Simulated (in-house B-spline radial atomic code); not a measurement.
**Re⁷⁴⁺: other nuclei and constants**

Aim: how the energy and levels of Re⁷⁴⁺ answer to the model or size of the nucleus and the speed of light.

Method: Dirac-Hartree-Fock, average of configuration, Fermi nucleus, basis-set limit. Code: in-house B-spline radial atomic code version 1.

## 1. What is computed

```
element       : rhenium (Z = 75)
charge        : +74
electrons     : 1
configuration : 1s1
Hamiltonian   : Dirac-Coulomb
nucleus       : Fermi, rms radius 5.370 fm
```

Settings, as recorded:

```ini
Z = 75
electrons = 1.0
configuration = 1s1
hamiltonian = dirac
method = hf
spin_polarised = False
nucleus = fermi
rms_radius = 5.3698
mass_number = 187
atomic_mass = 186.955752217
speed_of_light = 137.035999084
```

This reference run was done before. Its total energy is -3060.969729 hartree (electron-nucleus part -6712.1576, recoil term 0.008981732), and its levels are (the highest eight at most):

| orbital | occupation | energy (eV) | <r> (bohr) |
| --- | --- | --- | --- |
| 1s1/2 | 1 | -83293.2 | 0.01783 |

## 2. Gaussian nucleus

Changes to the settings of step 1:

```diff
@@ -6,3 +6,3 @@
 spin_polarised = False
-nucleus = fermi
+nucleus = gauss
 rms_radius = 5.3698
```

From the run's result record (rounded, not every field):

```text
{
  "status": "converged",
  "iterations": 2,
  "energy [hartree]": {"total": -3060.97826743, "kinetic": 3651.2546191, "nuclear": -6712.23288654},
  "qed [hartree]": {"self_energy": 5.96384, "uehling": -1.195231, "wichmann_kroll": 0.04838439},
  "recoil [hartree]": 0.008981757,
  "total_with_corrections [hartree]": -3056.15229198,
  "orbitals [hartree, bohr; first row names the columns]": [
    ["name", "occ", "eps", "<r>"],
    ["1s1/2", 1.0, -3060.9782674, 0.017834]
  ],
  "sum_r [bohr^k]": {"-1": 89.51012, "1": 0.01783383, "2": 0.0004369425},
  "energy_minus_base [hartree]": -0.00853857007,
  "energy_minus_base_with_corrections [hartree]": -0.0087391924
}
```

Run time: 0.06 s. Hardware: 1 thread, shared host.

energy_minus_base is the energy less that of the reference run.

## 3. Uniform sphere

Changes to the settings of step 2:

```diff
@@ -6,3 +6,3 @@
 spin_polarised = False
-nucleus = gauss
+nucleus = sphere
 rms_radius = 5.3698
```

From the record:

```text
{
  "status": "converged",
  "iterations": 2,
  "energy [hartree]": {"total": -3060.96760754, "kinetic": 3651.17127754, "nuclear": -6712.13888508},
  "qed [hartree]": {"self_energy": 5.96384, "uehling": -1.194916, "wichmann_kroll": 0.04838201},
  "recoil [hartree]": 0.008981726,
  "total_with_corrections [hartree]": -3056.14131938,
  "orbitals [hartree, bohr; first row names the columns]": [
    ["name", "occ", "eps", "<r>"],
    ["1s1/2", 1.0, -3060.9676075, 0.017834]
  ],
  "sum_r [bohr^k]": {"-1": 89.50882, "1": 0.01783391, "2": 0.0004369456},
  "energy_minus_base [hartree]": 0.0021213263,
  "energy_minus_base_with_corrections [hartree]": 0.002233401
}
```

It took 0.06 s on 1 thread, shared host.

## 4. Nearly point-like nucleus (rms radius 0.01 fm)

Changes to the settings of step 3:

```diff
@@ -6,4 +6,4 @@
 spin_polarised = False
-nucleus = sphere
-rms_radius = 5.3698
+nucleus = gauss
+rms_radius = 0.01
 mass_number = 187
```

From the record:

```text
{
  "status": "converged",
  "iterations": 2,
  "energy [hartree]": {"total": -3062.16508854, "kinetic": 3658.78207788, "nuclear": -6720.94716642, "coulomb": -3.5527136788e-15},
  "qed [hartree]": {"self_energy": 5.96384, "uehling": -1.212525, "wichmann_kroll": 0.04859953},
  "recoil [hartree]": 0.00898524,
  "total_with_corrections [hartree]": -3057.35618921,
  "orbitals [hartree, bohr; first row names the columns]": [
    ["name", "occ", "eps", "<r>"],
    ["1s1/2", 1.0, -3062.1650885, 0.017826]
  ],
  "sum_r [bohr^k]": {"-1": 89.61263, "1": 0.01782581, "2": 0.0004365981},
  "energy_minus_base [hartree]": -1.19535968,
  "energy_minus_base_with_corrections [hartree]": -1.21263642
}
```

It took 0.14 s on 1 thread, shared host.

## 5. Rms radius × 0.98

Changes to the settings of step 4:

```diff
@@ -6,4 +6,4 @@
 spin_polarised = False
-nucleus = gauss
-rms_radius = 0.01
+nucleus = fermi
+rms_radius = 5.2624
 mass_number = 187
```

From the record:

```text
{
  "status": "converged",
  "iterations": 2,
  "energy [hartree]": {"total": -3061.00920497, "kinetic": 3651.42151703, "nuclear": -6712.430722, "coulomb": 3.5527136788e-15},
  "qed [hartree]": {"self_energy": 5.96384, "uehling": -1.195484, "wichmann_kroll": 0.04838916},
  "recoil [hartree]": 0.008981848,
  "total_with_corrections [hartree]": -3056.18347767,
  "orbitals [hartree, bohr; first row names the columns]": [
    ["name", "occ", "eps", "<r>"],
    ["1s1/2", 1.0, -3061.009205, 0.017834]
  ],
  "sum_r [bohr^k]": {"-1": 89.51227, "1": 0.01783362, "2": 0.0004369335},
  "energy_minus_base [hartree]": -0.0394761035,
  "energy_minus_base_with_corrections [hartree]": -0.0399248868
}
```

It took 0.07 s on 1 thread, shared host.

## 6. Rms radius × 1.02

Changes to the settings of step 5:

```diff
@@ -7,3 +7,3 @@
 nucleus = fermi
-rms_radius = 5.2624
+rms_radius = 5.4772
 mass_number = 187
```

From the record:

```text
{
  "status": "converged",
  "iterations": 2,
  "energy [hartree]": {"total": -3060.92973814, "kinetic": 3650.95176894, "nuclear": -6711.88150708, "coulomb": -7.1054273576e-15},
  "qed [hartree]": {"self_energy": 5.96384, "uehling": -1.19457, "wichmann_kroll": 0.04837573},
  "recoil [hartree]": 0.008981615,
  "total_with_corrections [hartree]": -3056.10311113,
  "orbitals [hartree, bohr; first row names the columns]": [
    ["name", "occ", "eps", "<r>"],
    ["1s1/2", 1.0, -3060.9297381, 0.017834]
  ],
  "sum_r [bohr^k]": {"-1": 89.50585, "1": 0.01783416, "2": 0.0004369566},
  "energy_minus_base [hartree]": 0.0399907215,
  "energy_minus_base_with_corrections [hartree]": 0.0404416528
}
```

It took 0.06 s on 1 thread, shared host.

## 7. Speed of light × 0.9

Settings, as recorded:

```ini
Z = 75
electrons = 1.0
configuration = 1s1
hamiltonian = dirac
method = hf
spin_polarised = False
nucleus = fermi
rms_radius = 5.3698
mass_number = 187
atomic_mass = 186.955752217
speed_of_light = 123.3323991756
```

From the record:

```text
{
  "status": "converged",
  "iterations": 2,
  "energy [hartree]": {"total": -3133.85251564, "kinetic": 3936.38755254, "nuclear": -7070.24006818, "coulomb": -3.5527136788e-15},
  "orbitals [hartree, bohr; first row names the columns]": [
    ["name", "occ", "eps", "<r>"],
    ["1s1/2", 1.0, -3133.8525156, 0.017264]
  ],
  "sum_r [bohr^k]": {"-1": 94.29012, "1": 0.01726367, "2": 0.0004131289},
  "energy_minus_base [hartree]": -72.8827868
}
```

Wall time 0.02 s (1 thread, shared host).

## 8. The shifts

All values are changes from the reference run; energy changes under 7e-05 eV count as noise.

| change | Δ total energy (eV) | Δ 1s1/2 level (eV) |
| --- | --- | --- |
| Gaussian nucleus | -0.2323 | -0.2323 |
| uniform sphere | +0.05772 | +0.05772 |
| nearly point-like nucleus (rms radius 0.01 fm) | -32.53 | -32.53 |
| rms radius × 0.98 | -1.074 | -1.074 |
| rms radius × 1.02 | +1.088 | +1.088 |
| speed of light × 0.9 | -1983 | -1983 |

The largest shift, -1983 eV, belongs to the run "speed of light × 0.9". A radius 2 % larger raises the energy by 1.09 eV, and one 2 % smaller lowers it by 1.07 eV. At a fixed rms radius the shape of the nuclear charge matters less than that: at most 0.23 eV.
